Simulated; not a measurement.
# ClF3: structure types compared, part 2 of 4

2 trial structures of ClF3 are relaxed, then compared.

DFT PBE, scalar-relativistic, plane waves, PAW. The steps go on from the part before.

### Step 4. The relaxation (candidate A)

File input.yaml:

```yaml
crystal:
  lattice:
    - [0.0, 2.9615685007, 2.9615685007]
    - [2.9615685007, 0.0, 2.9615685007]
    - [2.9615685007, 2.9615685007, 0.0]
  atoms:
    - { symbol: Cl, position: [0.0, 0.0, 0.0], spin: 1.59 }
    - { symbol: F, position: [0.5, 0.5, 0.5], spin: 0.87 }
    - { symbol: F, position: [0.25, 0.25, 0.25], spin: 0.87 }
    - { symbol: F, position: [0.75, 0.75, 0.75], spin: 0.87 }
basis:
  ecutwfc: 420
kpoints:
  mp_grid: { grid: [14, 14, 14] }
hamiltonian:
  xc: pbe
scf:
  occupations: { method: gaussian, width: 0.1 }
output:
  forces: true
  stress: true
  eigenvalues: true
  populations: true
  write_density: true
  write_potential: true
  elf: true
  volumetric_format: npy
magnetization:
  spin_polarized: true
relax:
  adjacent_minimum: "off"
  f_tol: 0.01
  max_steps: 80
  cell: { stress_tol: 0.05 }
```

Launch:

```bash
> dft run input.yaml --threads 1 --pin off --max-ram 2560MiB --backend cpu --events-out ev --progress --plain --runs-dir out
```

The program printed:

```text
Warning: RAYON_NUM_THREADS=1 ignored (pool sized by the plan → 1); use --threads N
Engine: dft, x86_64-unknown-linux-gnu
Pseudopotentials: kind: paw
Pseudopotential: Cl, paw, valence charge 7, recommended cutoff 420 eV (normal), Cl.paw
Pseudopotential: F, paw, valence charge 7, recommended cutoff 420 eV (normal), F.paw
Functional definition: PBE
  parameter kappa = 0.804
  parameter beta = 0.06672455060314922
  exchange = pbe_x(kappa = kappa, mu = beta*pi^2/3)
  correlation = pbe_c(beta = beta)
Crystal: 4 atoms, lattice volume = 51.951 Å³
Basis set: ecut = 420 eV, 965 PW (Γ), exchange–correlation on 60×60×60 points (8 copies of the dense FFT grid, shifted against one another)
Bands: 21, of which v1, the nominal top of the filled ones, is band 14 counted from 1 (13 counted from 0)
Symmetry: 48 space group operations
Space group: Fm-3m (ITA 225), of the structure as read, at distance tolerance 3.7e-5 Å
Magnetic group: BNS 225.116 (UNI 1618), of the structure as read, at distance tolerance 3.7e-5 Å
k-points: 104 of 2744
Non-local potential: Cl, projectors of the file, l = 0: 2, l = 1: 2, l = 2: 2
Non-local potential: F, projectors of the file, l = 0: 2, l = 1: 2, l = 2: 1
PAW form: soft (Blöchl's): semilocal exchange-correlation on the pseudo side does not see the compensation charge
PAW one-centre angular grid: Cl, 110 points (default); XC on 64 Gauss nodes
PAW one-centre angular grid: F, 110 points (default); XC on 64 Gauss nodes
Starting moments: Σ|m| = 4.2 μB on 4 of 4 sites
Initial wavefunctions: pseudopotential atomic-orbital guess
Functional: x = pbe(κ = 0.804, μ = 0.2195149727645171), c = pbe(β = 0.06672455060314922)
SCF iter   1: F=—  HF=-3494.356117 eV  |F-HF|=—  |Δ(HF+E_count)|=         —  Δρ=6.28e-2 (↑2.65e-2 ↓6.28e-2)  dr2=4.31e0  dr2_m=5.82e-1  M=2.728 μB ∫|m|=2.749 μB  β_m=0.30  ethr=3.10e-3  ⟨swp⟩=7.3  Hψ=20648  notcnv=0
preconditioner: auto → Kerker (q_TF=auto, 2.461 Å⁻¹)  [metal: Δε(μ)=0.002 eV  Ē_g=17.514 eV  σ=0.100 eV  W_gap=0.01  n_scr=14 (ndim 8)  ℏωp=27.3 eV  f_vac=0.000  D(μ)=11.46/eV (n_scr^D=228)]
spin=Collinear: Kerker preconditioning applied to the charge; magnetization (m = ρ↑ − ρ↓) channel mixes plain (no charge-response kernel on spin).
SCF iter   2: F=—  HF=-3494.287263 eV  |F-HF|=—  |Δ(HF+E_count)|=   6.89e-2  Δρ=5.87e-2 (↑1.22e-2 ↓5.87e-2)  dr2=1.83e0  dr2_m=3.77e-1  M=4.000 μB ∫|m|=4.004 μB  β_m=0.30  ethr=3.10e-3  ⟨swp⟩=2.0  Hψ=7105  notcnv=0  defer=281
SCF iter   3: F=—  HF=-3494.161118 eV  |F-HF|=—  |Δ(HF+E_count)|=   1.26e-1  Δρ=2.06e-2 (↑8.12e-3 ↓2.06e-2)  dr2=9.05e-2  dr2_m=7.28e-2  M=3.964 μB ∫|m|=3.971 μB  β_m=0.30  ethr=3.10e-3  ⟨swp⟩=2.2  Hψ=5569  notcnv=0  defer=279
SCF iter   4: F=—  HF=-3494.168828 eV  |F-HF|=—  |Δ(HF+E_count)|=   7.71e-3  Δρ=1.19e-2 (↑7.30e-3 ↓1.19e-2)  dr2=4.21e-2  dr2_m=3.48e-2  M=3.994 μB ∫|m|=4.003 μB  β_m=1.00  ethr=3.23e-4  ⟨swp⟩=1.7  Hψ=6160  notcnv=0  defer=279
SCF iter   5: F=—  HF=-3494.183614 eV  |F-HF|=—  |Δ(HF+E_count)|=   1.48e-2  Δρ=1.01e-2 (↑3.67e-3 ↓1.01e-2)  dr2=9.08e-2  dr2_m=1.14e-2  M=3.995 μB ∫|m|=4.011 μB  β_m=0.30  ethr=1.50e-4  ⟨swp⟩=2.5  Hψ=7828  notcnv=0  defer=279
SCF iter   6: F=—  HF=-3494.188800 eV  |F-HF|=—  |Δ(HF+E_count)|=   5.19e-3  Δρ=9.00e-3 (↑1.98e-3 ↓9.00e-3)  dr2=5.75e-2  dr2_m=1.05e-2  M=4.000 μB ∫|m|=4.017 μB  β_m=0.30  ethr=1.50e-4  ⟨swp⟩=2.2  Hψ=7079  notcnv=0  defer=279
SCF iter   7: F=—  HF=-3494.188530 eV  |F-HF|=—  |Δ(HF+E_count)|=   2.70e-4  Δρ=4.75e-3 (↑1.95e-3 ↓4.75e-3)  dr2=1.95e-2  dr2_m=2.65e-3  M=4.000 μB ∫|m|=4.018 μB  β_m=0.30  ethr=1.50e-4  ⟨swp⟩=1.0  Hψ=5466  notcnv=0  defer=279
SCF iter   8: F=—  HF=-3494.188665 eV  |F-HF|=—  |Δ(HF+E_count)|=   1.34e-4  Δρ=1.99e-3 (↑1.30e-3 ↓1.99e-3)  dr2=2.42e-3  dr2_m=9.63e-4  M=4.000 μB ∫|m|=4.019 μB  β_m=0.30  ethr=6.98e-5  ⟨swp⟩=1.5  Hψ=5144  notcnv=0  defer=279
Mixer restart at iter 8: flushing history
spin-set hold released at iteration 8 (site moments contracting): the magnetisation degrees of freedom join the quasi-Newton model from the next iteration; the mixer history was flushed
SCF iter   9: F=—  HF=-3494.189394 eV  |F-HF|=—  |Δ(HF+E_count)|=   7.29e-4  Δρ=9.62e-4 (↑9.00e-4 ↓9.62e-4)  dr2=1.23e-4  dr2_m=4.00e-4  M=4.000 μB ∫|m|=4.019 μB  β_m=0.45  ethr=8.65e-6  ⟨swp⟩=1.0  Hψ=4335  notcnv=0  defer=279
SCF iter  10: F=—  HF=-3494.190299 eV  |F-HF|=—  |Δ(HF+E_count)|=   9.06e-4  Δρ=1.21e-3 (↑4.89e-4 ↓1.21e-3)  dr2=5.30e-4  dr2_m=3.01e-4  M=4.000 μB ∫|m|=4.020 μB  β_m=0.56  ethr=4.39e-7  ⟨swp⟩=2.0  Hψ=6379  notcnv=0  defer=279
SCF iter  11: F=—  HF=-3494.190622 eV  |F-HF|=—  |Δ(HF+E_count)|=   3.23e-4  Δρ=1.77e-3 (↑3.83e-4 ↓1.77e-3)  dr2=1.92e-3  dr2_m=2.81e-4  M=4.000 μB ∫|m|=4.021 μB  β_m=0.40  ethr=4.39e-7  ⟨swp⟩=2.0  Hψ=7129  notcnv=0  defer=279
SCF iter  12: F=—  HF=-3494.190464 eV  |F-HF|=—  |Δ(HF+E_count)|=   1.58e-4  Δρ=1.34e-4 (↑1.24e-4 ↓1.34e-4)  dr2=7.22e-6  dr2_m=6.59e-6  M=4.000 μB ∫|m|=4.021 μB  β_m=0.68  ethr=4.39e-7  ⟨swp⟩=2.2  Hψ=6856  notcnv=0  defer=279
SCF iter  13: F=—  HF=-3494.190487 eV  |F-HF|=—  |Δ(HF+E_count)|=   2.26e-5  Δρ=2.32e-5 (↑1.42e-5 ↓2.32e-5)  dr2=1.39e-7  dr2_m=1.27e-7  M=4.000 μB ∫|m|=4.021 μB  β_m=0.84  ethr=2.58e-8  ⟨swp⟩=2.0  Hψ=6733  notcnv=0  defer=279
SCF iter  14: F=—  HF=-3494.190487 eV  |F-HF|=—  |Δ(HF+E_count)|=   1.47e-7  Δρ=2.80e-5 (↑4.34e-6 ↓2.80e-5)  dr2=3.34e-7  dr2_m=1.03e-7  M=4.000 μB ∫|m|=4.021 μB  β_m=0.84  ethr=3.57e-10  ⟨swp⟩=10.7  Hψ=25883  notcnv=0
iter 15 did not close the SCF: its close was put off until two iterations running show no level that it waits for move by more than its bar (scf_convergence_deferred on its scf_iter line)
SCF iter  15: F=-3494.190487 eV  HF=-3494.190487 eV  |F-HF|=7.33e-10  |Δ(HF+E_count)|=   2.69e-9  Δρ=1.76e-6 (↑6.57e-7 ↓1.76e-6)  dr2=1.96e-9  dr2_m=3.66e-10  M=4.000 μB ∫|m|=4.021 μB  β_m=0.92  ethr=3.57e-10  ⟨swp⟩=5.0  Hψ=22739  notcnv=0
SCF iter  16: F=-3494.190487 eV  HF=-3494.190487 eV  |F-HF|=1.35e-10  |Δ(HF+E_count)|=  5.53e-10  Δρ=5.27e-7 (↑9.46e-8 ↓5.27e-7)  dr2=1.89e-10  dr2_m=2.93e-11  M=4.000 μB ∫|m|=4.021 μB  ethr=7.00e-12  ⟨swp⟩=3.3  Hψ=18172  notcnv=0
SCF 1 converged in 16 iterations: F = -3494.190487 eV  dr2 = 1.89e-10
relax step   1: F+E_penalty+E_count = -3494.19048719 eV  Δ(F+E_penalty+E_count) = +0.000e0 eV  max|allowed force component| = 1.735e-18 eV/Å  Δτ_max = 0.0000 Å  P = -0.029 GPa  Ω = 51.951 Å³  (16 SCF iters, dr2 threshold 1.00e-7 eV, accepted)
Initial density: handed on by an earlier stage of this run
Starting moments: Σ|m| = 4.2 μB on 4 of 4 sites; this step starts from the density that it was given
Initial wavefunctions: pseudopotential atomic-orbital guess (no wavefunctions were taken with the density)
iter 1 solved again at ethr=2.21e-7 eV; its pass at ethr=3.10e-3 eV (dr2=6.18e-5 eV) is discarded
SCF iter   1: F=—  HF=-3494.190489 eV  |F-HF|=—  |Δ(HF+E_count)|=         —  Δρ=9.56e-7 (↑1.71e-7 ↓9.56e-7)  dr2=5.24e-10  dr2_m=9.42e-11  M=4.000 μB ∫|m|=4.021 μB  β_m=0.30  ethr=2.21e-7  ⟨swp⟩=3.1  Hψ=32653  notcnv=0
eigensolver tolerance schedule: the retry pair's looser diagonalisation over-reported the residual by 117995.71 of it (diagonalisation noise at an unbounded share of the residual, at the tolerance the schedule requests for it); recorded, not acted on — ethr = c·dr2/N_el stays at c = 1.0e-1
preconditioner: auto → Kerker (q_TF=auto, 2.461 Å⁻¹)  [metal: Δε(μ)=0.003 eV  Ē_g=17.160 eV  σ=0.100 eV  W_gap=0.02  n_scr=14 (ndim 8)  ℏωp=27.3 eV  f_vac=0.000  D(μ)=5.87/eV (n_scr^D=64)]
spin=Collinear: Kerker preconditioning applied to the charge; magnetization (m = ρ↑ − ρ↓) channel mixes plain (no charge-response kernel on spin).
SCF iter   2: F=—  HF=-3494.190487 eV  |F-HF|=—  |Δ(HF+E_count)|=   1.36e-6  Δρ=8.16e-7 (↑1.34e-7 ↓8.16e-7)  dr2=3.76e-10  dr2_m=6.11e-11  M=4.000 μB ∫|m|=4.021 μB  β_m=0.24  ethr=1.87e-12  ⟨swp⟩=3.4  Hψ=9529  notcnv=0
SCF iter   3: F=-3494.190487 eV  HF=-3494.190487 eV  |F-HF|=6.82e-12  |Δ(HF+E_count)|=  2.41e-11  Δρ=2.05e-7 (↑7.24e-8 ↓2.05e-7)  dr2=2.50e-11  dr2_m=3.06e-12  M=4.000 μB ∫|m|=4.021 μB  ethr=1.00e-12  ⟨swp⟩=4.2  Hψ=18174  notcnv=0
SCF 2 converged in 3 iterations: F = -3494.190487 eV  dr2 = 2.50e-11
relax step   2: F+E_penalty+E_count = -3494.19048719 eV  Δ(F+E_penalty+E_count) = -1.401e-10 eV  max|allowed force component| = 2.458e-18 eV/Å  Δτ_max = 0.0000 Å  P = -0.029 GPa  Ω = 51.951 Å³  stress off target by 2.88e-2 GPa  SCF on the basis re-selected at this cell (its energy is not comparable with the rows above)  (3 SCF iters)
basis re-selected at this cell: Δ(F+E_penalty+E_count) = -1.401e-10 eV, ΔP = -0.000 GPa vs the last step (what re-selecting the basis moved, of the pressure what is left beyond the Pulay correction that the steps carried, after the strain that the cell walked since its last selection, with what the two solves' SCF thresholds leave and, on support functions, any second-order correction that the steps lacked; it is no measure of the basis error at this ecutwfc). This SCF's stress stands 2.88e-2 GPa from its target on what of the cell is left free (relax.cell.stress_tol is 5.00e-2 GPa) and its largest allowed force component is 2.46e-18 eV/Å (relax.f_tol is 1.00e-2 eV/Å): within both
SCF converged after 3 iterations
Magnetization: 4.0000 μB (16.0000 up, 12.0000 down)
Absolute magnetization: 4.0212 μB (∫|ρ↑−ρ↓|, with the PAW one-centre terms)
Spin contamination: 0.0066 ħ² per cell (⟨S²⟩ above its minimum at these occupations)
Per-site moments (μB) at R_I (Å): [(1.4474640136465096, 1.0579773421197716), (0.8243225207868913, 1.0579773421197713), (0.7758796407714752, 1.0579773421197718), (0.7758796407714742, 1.0579773421197713)]
Free energy (F): -3494.190487 eV
Harris-Foulkes:  -3494.190487 eV  (|F-HF|=6.82e-12)
Internal energy: -3494.161137 eV  (E = F + TS)
E sigma→0 (E₀):  -3494.175812 eV
Entropy (-TS):   -0.029350 eV (-7.338 meV/atom)
Fermi energy:    0.834785 eV
--- Per-component energies (eV) ---
  E_band       = -163.551089
  E_kinetic    = 759.680599
  E_local      = -1786.125228  (includes V_loc(G=0)·N_el)
  E_nonlocal   = 251.270593
  E_hartree    = 609.324146
  E_xc         = -338.036403
  E_vxc        = -417.508891  (∫ρ·V_xc dr)
  E_paw        = -1256.213377  (= ΣΔE_a)
  E_vpaw       = -189.522372  (= ΣTr[D̂ρ^β])
  E_aug_tail   = 0.006073  (compensation charges beyond the density's cutoff)
  E_ewald      = -1734.067540
  E_smearing   = -0.029350  (= −TS)
  E_closure    = 0.000000  (closes the sum)
  Σ components = -3494.190487   (vs F -3494.190487, Δ=0.00e0)
--- Forces (eV/Å), atoms counted from 1 ---
  atom   1  Cl    -0.00000000    -0.00000000     0.00000000
  atom   2  F      0.00000000    -0.00000000    -0.00000000
  atom   3  F      0.00000000     0.00000000     0.00000000
  atom   4  F     -0.00000000    -0.00000000     0.00000000
  max |Σ_I F_I| component: 1.16e-18 eV/Å
--- Stress (GPa, compression-positive) ---
       -0.028789       0.000000      -0.000000
       -0.000000      -0.028789       0.000000
        0.000000       0.000000      -0.028789
  P = ⅓ Tr σ = -0.0288 GPa (-0.288 kbar)
--- Band table (eV; the first three rows and the last of 208) ---
  k-point 0 ↑: bands = ["-20.8856", "-20.0165", "-19.6658", "-13.7172", "-2.2179", "-2.2179", "-2.2179", "-1.9144", "-1.9144", "-1.9144", "-1.7175", "-1.7175", "-1.7175", "0.4626", "0.4626", "0.4626", "12.4957", "13.6042", "13.6042", "15.2506", "15.2506"]
  k-point 1 ↑: bands = ["-20.8705", "-20.0212", "-19.6735", "-13.7292", "-2.4259", "-2.2960", "-2.2960", "-1.9354", "-1.9354", "-1.9038", "-1.6125", "-1.6125", "-1.4265", "0.3739", "0.4567", "0.4567", "12.6100", "13.6505", "13.6505", "15.2142", "15.2678"]
  k-point 2 ↑: bands = ["-20.8264", "-20.0350", "-19.6958", "-13.7633", "-2.7195", "-2.4402", "-2.4402", "-1.9838", "-1.9838", "-1.7593", "-1.4012", "-1.4012", "-1.0170", "0.1340", "0.4391", "0.4391", "12.9288", "13.7802", "13.7802", "15.1313", "15.3213"]
  k-point 103 ↓: bands = ["-18.8432", "-18.8053", "-18.5873", "-12.1483", "-2.1571", "-2.0991", "-1.7368", "-1.1551", "0.3455", "0.3997", "0.7539", "0.8079", "1.0410", "1.6851", "1.9052", "2.2351", "14.3123", "15.1069", "15.7381", "16.2951", "17.7051"]
--- Relaxed structure (1 steps of the walk, 1 accepted, 1 SCFs on fresh bases) ---
  F+E_penalty+E_count = -3494.19048719 eV   max|allowed force component| = 2.458e-18 eV/Å   (the final SCF, on the basis selected at the relaxed cell)
  cell:  # Å, volume = 51.9512 Å³
    - [0.0, 2.9615685007, 2.9615685007]
    - [2.9615685007, 0.0, 2.9615685007]
    - [2.9615685007, 2.9615685007, 0.0]
  atoms:
    - { symbol: Cl, position: [0.0, 0.0, 0.0] }
    - { symbol: F, position: [0.5, 0.5, 0.5] }
    - { symbol: F, position: [0.25, 0.25, 0.25] }
    - { symbol: F, position: [0.75, 0.75, 0.75] }
--- Löwdin populations: 4 sites ---
  site symbol       q [e]    m [muB]
     0     Cl      6.3458     1.6283
     1      F      7.1697     0.8264
     2      F      7.2187     0.7715
     3      F      7.2187     0.7715
  spilling = 0.001686 (of n_electrons = 28.000000)
```

Wall time 46 s (1 thread of Intel Xeon at 2.70GHz, shared host); peak memory 0.48 GiB.

Relaxation path:

```csv
step,E - E(step 1) (eV/cell),largest force component (eV/Å),pressure (GPa),volume (Å³)
1,0.0000,0.0000,-0.03,51.95
2,0.0000,0.0000,-0.03,51.95
```

Step 1 is the start. Step 2 repeats the geometry before it on a plane-wave basis chosen anew for that cell, so its energy need not be comparable with the rows above.

Lengths and angles in the start's conventional setting:

|  | before | after | change |
| --- | --- | --- | --- |
| a (Å) | 5.923 | 5.923 | 0.0 % |
| b (Å) | 5.923 | 5.923 | 0.0 % |
| c (Å) | 5.923 | 5.923 | 0.0 % |
| volume (Å³/atom) | 12.99 | 12.99 | 0.0 % |
| shortest distance (Å) | 2.565 | 2.565 | 0.0 % |
| space group (0.01 Å) | Fm-3m | Fm-3m | same |

The run keeps the 48 symmetry operations of the start, so it could not have lowered the symmetry.

Site by site:

| atom | moment in the atom's sphere (μB) | Löwdin electrons |
| --- | --- | --- |
| Cl1 | 1.45 | 6.35 |
| F2 | 0.82 | 7.17 |
| F3 | 0.78 | 7.22 |
| F4 | 0.78 | 7.22 |

The maps below are laid out on this run's own conventional cell (a, b, c = 5.923, 5.923, 5.923 Å).

Density in a lattice plane of the grid's cell (edges 5.92 and 5.92 Å, at 0.000 of the third edge), which holds Cl and F.

Ten even steps from '0' (-0.21 e/Å³) to '9' (12.96 e/Å³):
```
011000000024642000000011
110000000001110000000001
000000000000000000000000
000000000000000000000000
000000000000000000000000
000000000000000000000000
000000000000000000000000
110000000001110000000001
642000000011011000000024
973000000110001100000037
642000000011011000000024
110000000001110000000001
000000000000000000000000
000000000000000000000000
000000000000000000000000
000000000000000000000000
000000000000000000000000
110000000001110000000001
011000000024642000000011
001100000037973000000110
```
Columns run along the first of these edges and rows up along the second, over one cell in 24 and 20 even steps from the bottom left corner. Atoms in the plane (fractional): Cl at (0.00, 0.00), Cl at (0.50, 0.50), F at (0.00, 0.50), F at (0.50, 0.00).

ELF in the same plane.

Ten even steps from ' ' (0.01) to '@' (0.87):
```
**%%@@@@%%==    --##@@%%##%%@@##--    ==%%@@@@%%
@@@@@@@@**::    ..++%%@@@@@@%%++..    ::**@@@@@@
@@@@%%**::        ..--++**++--..        ::**%%@@
**++--..                                  ..--++
                                                
                  ..--++**++--..                
**++--..        ::**%%@@@@@@%%**::        ..--++
@@@@%%++..    ::**@@@@@@@@@@@@@@**::    ..++%%@@
##%%@@##--    ==%%@@@@%%**%%@@@@%%==    --##@@%%
++##@@%%==    ++@@@@@@++::++@@@@@@++    ==%%@@##
##%%@@##--    ==%%@@@@%%**%%@@@@%%==    --##@@%%
@@@@%%++..    ::**@@@@@@@@@@@@@@**::    ..++%%@@
**++--..        ::**%%@@@@@@%%**::        ..--++
                  ..--++**++--..                
                                                
**++--..                                  ..--++
@@@@%%**::        ..--++**++--..        ::**%%@@
@@@@@@@@**::    ..++%%@@@@@@%%++..    ::**@@@@@@
**%%@@@@%%==    --##@@%%##%%@@##--    ==%%@@@@%%
::++@@@@@@++    ==%%@@##++##@@%%==    ++@@@@@@++
```
Columns run along the first of these edges and rows up along the second, over one cell in 24 and 20 even steps from the bottom left corner. Atoms in the plane (fractional): Cl at (0.00, 0.00), Cl at (0.50, 0.50), F at (0.00, 0.50), F at (0.50, 0.00).

Both are smooth fields of the valence electrons: close to the nuclei they are not physical.

Spin density (up less down) in a lattice plane of the grid's cell (edges 5.92 and 5.92 Å, at 0.000 of the third edge), which holds Cl and F.

Values in e/Å³, 12 rows by 12 columns:
```
 0.47  0.37  0.08  0.01  0.01  0.14  0.54  0.14  0.01  0.01  0.08  0.37
 0.14  0.08  0.01  0.00  0.00  0.01  0.02  0.01  0.00  0.00  0.01  0.08
 0.01  0.01  0.00  0.00  0.00  0.01  0.01  0.01  0.00  0.00  0.00  0.01
 0.02  0.01  0.00  0.00  0.01  0.08  0.14  0.08  0.01  0.00  0.00  0.01
 0.54  0.14  0.01  0.01  0.08  0.37  0.47  0.37  0.08  0.01  0.01  0.14
 1.77  0.54  0.02  0.01  0.14  0.47 -0.03  0.47  0.14  0.01  0.02  0.54
 0.54  0.14  0.01  0.01  0.08  0.37  0.47  0.37  0.08  0.01  0.01  0.14
 0.02  0.01  0.00  0.00  0.01  0.08  0.14  0.08  0.01  0.00  0.00  0.01
 0.01  0.01  0.00  0.00  0.00  0.01  0.01  0.01  0.00  0.00  0.00  0.01
 0.14  0.08  0.01  0.00  0.00  0.01  0.02  0.01  0.00  0.00  0.01  0.08
 0.47  0.37  0.08  0.01  0.01  0.14  0.54  0.14  0.01  0.01  0.08  0.37
-0.03  0.47  0.14  0.01  0.02  0.54  1.77  0.54  0.02  0.01  0.14  0.47
```
Columns run along the first of these edges and rows up along the second, over one cell in 12 and 12 even steps from the bottom left corner. Atoms in the plane (fractional): Cl at (0.00, 0.00), Cl at (0.50, 0.50), F at (0.00, 0.50), F at (0.50, 0.00).

Outside the cores ELF peaks at 0.88 in the shell around Cl, 0.7 Å from Cl; 0.82 in the shell around F, 0.6 Å from F.

### Step 5. Candidate B: Cu3Au (L1_2) type (Pm-3m, No. 221)

It takes space group Pm-3m (No. 221, cubic). Conventional cell: a = 3.916 Å, b = 3.916 Å, c = 3.916 Å, α = 90.00°, β = 90.00°, γ = 90.00°. Cl (site symmetry m-3m) has 12 F at 2.77 Å as nearest neighbours. Around F (site symmetry 4/mmm) lie 4 Cl at 2.77 Å and 8 F at 2.77 Å.

```xyz
4
Lattice="3.9163 0.0000 0.0000 0.0000 3.9163 0.0000 0.0000 0.0000 3.9163" Properties=species:S:1:pos:R:3 pbc="T T T"
Cl    0.0000    0.0000    0.0000
F     0.0000    1.9581    1.9581
F     1.9581    0.0000    1.9581
F     1.9581    1.9581    0.0000
```

### Step 6. A first look at the start (candidate B)

File input.yaml:

```yaml
crystal:
  lattice:
    - [3.9162983758, 0.0, 0.0]
    - [0.0, 3.9162983758, 0.0]
    - [0.0, 0.0, 3.9162983758]
  atoms:
    - { symbol: Cl, position: [0.0, 0.0, 0.0] }
    - { symbol: F, position: [0.0, 0.5, 0.5] }
    - { symbol: F, position: [0.5, 0.0, 0.5] }
    - { symbol: F, position: [0.5, 0.5, 0.0] }
basis:
  ecutwfc: 420
kpoints:
  mp_grid: { grid: [6, 6, 6] }
hamiltonian:
  xc: pbe
scf:
  occupations: { method: gaussian, width: 0.1 }
  lower_state_search: "off"
output:
  forces: true
  stress: true
  eigenvalues: true
```

Launch:

```bash
> dft run input.yaml --threads 1 --pin off --max-ram 2560MiB --backend cpu --events-out ev --progress --plain --runs-dir out
```

The program printed (excerpt; [...] marks lines left out):

```text
Warning: RAYON_NUM_THREADS=1 ignored (pool sized by the plan → 1); use --threads N
[...]
[... 4 set-up lines as earlier in the session ...]
[...]
Crystal: 4 atoms, lattice volume = 60.066 Å³
[...]
  atom   4  F      0.00000000    -0.00000000    -0.00000000
[...]
--- Stress (GPa, compression-positive) ---
       -9.023088       0.000000       0.000000
        0.000000      -9.023088       0.000000
        0.000000       0.000000      -9.023088
  P = ⅓ Tr σ = -9.0231 GPa (-90.231 kbar)
--- Band table (eV; the first three rows and the last of 20) ---
  k-point 0: bands = ["-21.1904", "-20.4832", "-20.4832", "-14.7635", "-3.8205", "-3.8205", "-3.8205", "-1.8550", "-1.8550", "-1.8550", "-1.4025", "-1.4025", "-1.4025", "-0.5187", "-0.5187", "-0.5187", "10.1818", "10.7539"]
[...]
```

Wall time 1.9 s (1 thread of Intel Xeon at 2.70GHz, shared host); peak memory 0.32 GiB.

From the probe: pressure -9.0 GPa, largest force 0.00 eV/Å, gap on this mesh none (metal). By this gap the next run takes a mesh of 12×12×12.

(Continued in part 3 of 4.)
